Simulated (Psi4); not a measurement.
**BSiN2H5 (SMILES N[SiH]1BN1): wB97X/cc-pVDZ**

Aim: the energy change on altering one bond length of BSiN2H5 at wB97X/cc-pVDZ, from 2 runs. 

The calculation is run with Psi4 1.11.

## 1. The system as given

BSiN2H5 has 9 atoms, charge 0, and is taken as a singlet. SMILES: `N[SiH]1BN1`. The shape is that of a PBE0-D4/def2-TZVP optimisation. This is one conformer, not always the lowest.

Bond lengths: N1–Si2 1.702 Å, Si2–B3 1.914 Å, Si2–N4 1.755 Å, B3–N4 1.389 Å, N1–H5 1.006 Å, N1–H6 1.005 Å, Si2–H7 1.482 Å, B3–H8 1.190 Å, N4–H9 1.011 Å. Some angles: N1–Si2–B3 127.2°, N1–Si2–N4 121.8°, B3–Si2–N4 44.2°, Si2–B3–N4 61.8°, Si2–N4–B3 74.0°, N1–Si2–H7 105.5°, B3–Si2–H7 127.1°, N4–Si2–H7 113.4°, Si2–N1–H5 122.6°, Si2–N1–H6 123.2°.

## 2. Energy and gradient at wB97X/cc-pVDZ

File input.dat:

```
memory 2200 mb

molecule mol {
  N     -1.20526732     3.00107406     0.41233824
  Si     0.48925009     0.33164693     1.00249971
  B     -0.44200694    -3.07231673     0.20824782
  N      1.22926684    -1.83605790    -1.39537377
  H     -0.41819639     4.73055141     0.40232269
  H     -2.95137426     2.98066502    -0.33504844
  H      2.72347329     1.17333095     2.46647054
  H     -1.40085398    -5.10679588     0.21618467
  H      2.14294943    -2.28959217    -3.01014474
  units au
  symmetry c1
}

set puream true
set e_convergence 1e-09
set d_convergence 1e-08
set scf_type pk
set dft_radial_points 99
set dft_spherical_points 590

E = gradient('wb97x/cc-pVDZ')
```

Launch:

```console
$ psi4 -i input.dat -o output.dat -n 1
```

output.dat:

```text
[...]
  Running in c1 symmetry.
[...]
  Nuclear repulsion =  149.962674471596983
[...]
  Multiplicity = 1
[...]
  Nalpha       = 19
  Nbeta        = 19
[...]
    Number of basis functions: 85
[...]
   @RKS iter   1:  -426.58741955916105   -4.38075e-01   8.75853e-03 DIIS/ADIIS
[...]
   @RKS iter  12:  -426.83343470547936   -8.92442e-12   6.68228e-09 DIIS
[...]
    Orbital Energies [Eh]
    ---------------------
    Doubly Occupied:
       1A    -66.144845     2A    -14.394132     3A    -14.382682
       4A     -6.838285     5A     -5.388783     6A     -3.746936
       7A     -3.744664     8A     -3.742779     9A     -0.991045
      10A     -0.966092    11A     -0.690470    12A     -0.611738
      13A     -0.593911    14A     -0.538872    15A     -0.486151
      16A     -0.443186    17A     -0.396326    18A     -0.376160
      19A     -0.320300
[...]
  @RKS Final Energy:  -426.83343470547936
   => Energetics <=
    Nuclear Repulsion Energy =            149.9626744715969835
    One-Electron Energy =                -884.2009919872659793
    Two-Electron Energy =                 336.8872321009183679
    DFT Exchange-Correlation Energy =     -29.4823492907287523
    Empirical Dispersion Energy =           0.0000000000000000
    VV10 Nonlocal Energy =                  0.0000000000000000
    Total Energy =                       -426.8334347054793625
[...]
 Multipole Moments:
 ------------------------------------------------------------------------------------
     Multipole            Electronic (a.u.)      Nuclear  (a.u.)        Total (a.u.)
 ------------------------------------------------------------------------------------
 L = 1.  Multiply by 2.5417464519 to convert [e a0] to [Debye]
 Dipole X            :          0.0427426            0.0213621            0.0641048
 Dipole Y            :         -1.8880969            2.4761916            0.5880947
 Dipole Z            :          0.0604438           -0.6704448           -0.6100009
 Magnitude           :                                                    0.8497446
[...]
  -Total Gradient:
     Atom            X                  Y                   Z
    ------   -----------------  -----------------  -----------------
       1        0.004081846087    -0.005815363661    -0.000805548665
       2       -0.001018585086     0.000760522129    -0.012039305332
       3        0.000488385022    -0.000116984434    -0.000968015571
       4       -0.004229831780     0.005427085227     0.009666867140
       5       -0.002561202038    -0.005452092782     0.000881050846
       6        0.005640949762    -0.000143113284     0.002452707701
       7       -0.003168289700    -0.000983705563    -0.002464548610
       8        0.002014565055     0.004260157437    -0.000374263442
       9       -0.001464856213     0.002047354059     0.003499856791
[...]
```

Run time: 66 s. Hardware: 1 thread of Intel Xeon Platinum 8259CL at 2.50GHz (Skylake/Cascade Lake), shared host; peak memory 1.5 GiB.

## 3. The distorted shape: the energy at wB97X/cc-pVDZ

File job.inp:

```
memory 2200 mb

molecule {
  0 1
  N     -1.086148     2.294396     0.062051
  Si     0.258900     0.175500     0.530500
  B     -0.233900    -1.625800     0.110200
  N      0.650500    -0.971600    -0.738400
  H     -0.669648     3.209596     0.056751
  H     -2.010148     2.283596    -0.333449
  H      1.441200     0.620900     1.305200
  H     -0.741300    -2.702400     0.114400
  H      1.134000    -1.211600    -1.592900
  symmetry c1
}

set globals {
  basis                cc-pVDZ
  puream               true
  e_convergence        1e-09
  d_convergence        1e-08
  scf_type             pk
  dft_radial_points    99
  dft_spherical_points 590
}

e, wfn = energy("wb97x", return_wfn=True)
print_variables()
```

Launch:

```console
$ psi4 -n 1 job.inp job.out
```

job.out:

```text
[...]
  Running in c1 symmetry.
[...]
  Nuclear repulsion =  134.061429513028173
[...]
  Multiplicity = 1
[...]
  Nalpha       = 19
  Nbeta        = 19
[...]
    Number of basis functions: 85
[...]
   @RKS iter   1:  -426.40509188176787   -7.80904e-01   9.49681e-03 ADIIS/DIIS
[...]
   @RKS iter  14:  -426.71145518824420   -1.05729e-11   9.45675e-09 DIIS
[...]
    Orbital Energies [Eh]
    ---------------------
    Doubly Occupied:
       1A    -66.205529     2A    -14.435188     3A    -14.338707
       4A     -6.880094     5A     -5.443331     6A     -3.801798
       7A     -3.800093     8A     -3.796375     9A     -1.024053
      10A     -0.871716    11A     -0.723208    12A     -0.609550
      13A     -0.553209    14A     -0.520430    15A     -0.477145
      16A     -0.453243    17A     -0.386711    18A     -0.358521
      19A     -0.277251
[...]
  @RKS Final Energy:  -426.71145518824420
   => Energetics <=
    Nuclear Repulsion Energy =            134.0614295130281732
    One-Electron Energy =                -851.9180055335599491
    Two-Electron Energy =                 320.4934489609544812
    DFT Exchange-Correlation Energy =     -29.3483281286669104
    Empirical Dispersion Energy =           0.0000000000000000
    VV10 Nonlocal Energy =                  0.0000000000000000
    Total Energy =                       -426.7114551882442015
[...]
 Multipole Moments:
 ------------------------------------------------------------------------------------
     Multipole            Electronic (a.u.)      Nuclear  (a.u.)        Total (a.u.)
 ------------------------------------------------------------------------------------
 L = 1.  Multiply by 2.5417464519 to convert [e a0] to [Debye]
 Dipole X            :          1.1949862           -0.4440953            0.7508909
 Dipole Y            :         -3.9456667            3.2094405           -0.7362262
 Dipole Z            :          0.3702806           -0.8325526           -0.4622719
 Magnitude           :                                                    1.1487217
[...]
```

Run time: 34 s. Hardware: 1 thread of Intel Xeon Platinum 8259CL at 2.50GHz (Skylake/Cascade Lake), shared host; peak memory 1.5 GiB.

## 4. Outcome

At wB97X/cc-pVDZ:

| quantity | value |
| --- | --- |
| first shape: total energy | -426.83343 Eh |
| first shape: dipole moment | 2.16 D |
| first shape: HOMO energy | -8.72 eV |
| first shape: LUMO energy | 2.45 eV |
| first shape: HOMO–LUMO gap | 11.16 eV |
| first shape: largest force on an atom | 0.623 eV/Å |
| distorted shape: total energy | -426.71146 Eh |
| distorted shape: dipole moment | 2.92 D |
| distorted shape: HOMO energy | -7.54 eV |
| distorted shape: LUMO energy | 0.66 eV |
| distorted shape: HOMO–LUMO gap | 8.20 eV |
| energy change with the N1–Si2 bond stretched from 1.702 to 2.553 Å | 3.319 eV |

What this shows: With the N1–Si2 bond stretched from 1.702 to 2.553 Å the energy rises by 3.32 eV (320 kJ/mol). The first shape isn't relaxed at this level, so the change isn't measured from a minimum. The largest force (first shape) is 0.62 eV/Å: the shape isn't a stationary point for this species at this level.
